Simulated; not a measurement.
This script for a ladder of methods at one geometry of CH6O3Si, SMILES OC(O)(O)[SiH3] with the Python package of the program (0.2.0) holds a mistake.

`methods_ch6o3si.py`
```python
"""CH6O3Si at several levels of theory."""

from pathlib import Path
import warnings

import dft as az
import numpy as np

BASIS_SET = "def2-SVP"

GEOMETRY = """
O     0.07180    0.86900    1.34880
C    -0.12120   -0.11110    0.36510
O     0.56730   -1.19250    0.91230
O    -1.39690   -0.49420    0.49740
Si    0.41750    0.38000   -1.44500
H    -0.90440    1.08630    1.59120
H     1.08620   -0.76020    1.67370
H    -1.33760   -1.42310    0.75210
H     0.19370   -0.72140   -2.33770
H    -0.36380    1.56400   -1.88590
H     1.85260    0.74620   -1.45150
"""

warnings.simplefilter("ignore", az.DeckWarning)

system = az.Crystal.molecule()
for line in GEOMETRY.strip().splitlines():
    symbol, *xyz = line.split()
    system = system.atom(symbol, [float(v) for v in xyz])

job = system.calculation().basis(gaussian=BASIS_SET)

print("functional    E (Ha)        dipole (D)   HOMO (eV)  LUMO (eV)")
for name in ["pbe0", "pbe", "revpbe", "b3lyp", "hf"]:
    summary = job.functional(name).forces().orbitals().run(threads=1, backend="cpu", runs_dir="runs").report
    lines = Path(summary["orbitals_path"]).read_text().splitlines()
    field_of = lambda key: [line.split("=")[1].strip() for line in lines if line.startswith(key)]
    orbitals = [(27.211386 * float(e), s, float(n)) for e, s, n in zip(field_of("Ene="), field_of("Spin="), field_of("Occup="))]
    homo = max(e for e, _, n in orbitals if n > 0.5)
    lumo = min(e for e, _, n in orbitals if n < 0.5)
    dipole = 4.803205 * np.linalg.norm(summary["charge_distribution"]["dipole_moment_e_ang"])
    print(f"{name:10s} {summary['energy_ev'] / 27.211386246:14.6f} {dipole:9.3f} {homo:11.3f} {lumo:10.3f}")
```

Running `python methods_ch6o3si.py` prints:
```text
functional    E (Ha)        dipole (D)   HOMO (eV)  LUMO (eV)
Traceback (most recent call last):
  File "methods_ch6o3si.py", line 43, in <module>
    print(f"{name:10s} {summary['energy_ev'] / 27.211386246:14.6f} {dipole:9.3f} {homo:11.3f} {lumo:10.3f}")
                        ~~~~~~~^^^^^^^^^^^^^
KeyError: 'energy_ev'
```

Why does it end like this?

The fault: the report has no such key (the free energy stands under free_energy_ev). The correction:

```diff
--- before
+++ after
@@ -42,3 +42,3 @@
     dipole = 4.803205 * np.linalg.norm(summary["charge_distribution"]["dipole_moment_e_ang"])
-    print(f"{name:10s} {summary['energy_ev'] / 27.211386246:14.6f} {dipole:9.3f} {homo:11.3f} {lumo:10.3f}")
+    print(f"{name:10s} {summary['free_energy_ev'] / 27.211386246:14.6f} {dipole:9.3f} {homo:11.3f} {lumo:10.3f}")
```

With that change:

```console
$ python methods_ch6o3si.py
functional    E (Ha)        dipole (D)   HOMO (eV)  LUMO (eV)
pbe0          -556.141870     0.958      -7.733      1.262
pbe           -556.106663     1.121      -6.190      0.413
revpbe        -556.398459     1.106      -6.139      0.518
b3lyp         -556.567030     0.944      -7.452      1.045
hf            -554.542193     0.676     -11.482      4.510
```

Reading the output:
- Total energies depend on the basis set; only differences at equal settings carry meaning.
- The geometry is a force-field or estimated start, not a minimum of this method, and the basis set is short of its limit. A lower total doesn't mark the better method: functionals have no common bound, and MP2 and coupled cluster aren't variational.
- b3lyp holds the VWN-RPA fit, as in Gaussian; the form of ORCA and Turbomole is b3lyp5.
- Levels such as HOMO and LUMO are orbital energies: with these approximate functionals they aren't the ionisation energy and electron affinity, and their gap isn't the fundamental gap.
- Finished in 18 s on 1 thread of Arm Neoverse V2 (shared host), peak memory 0.28 GiB.

(Lines on the test bed's own set-up are left out of the output.)
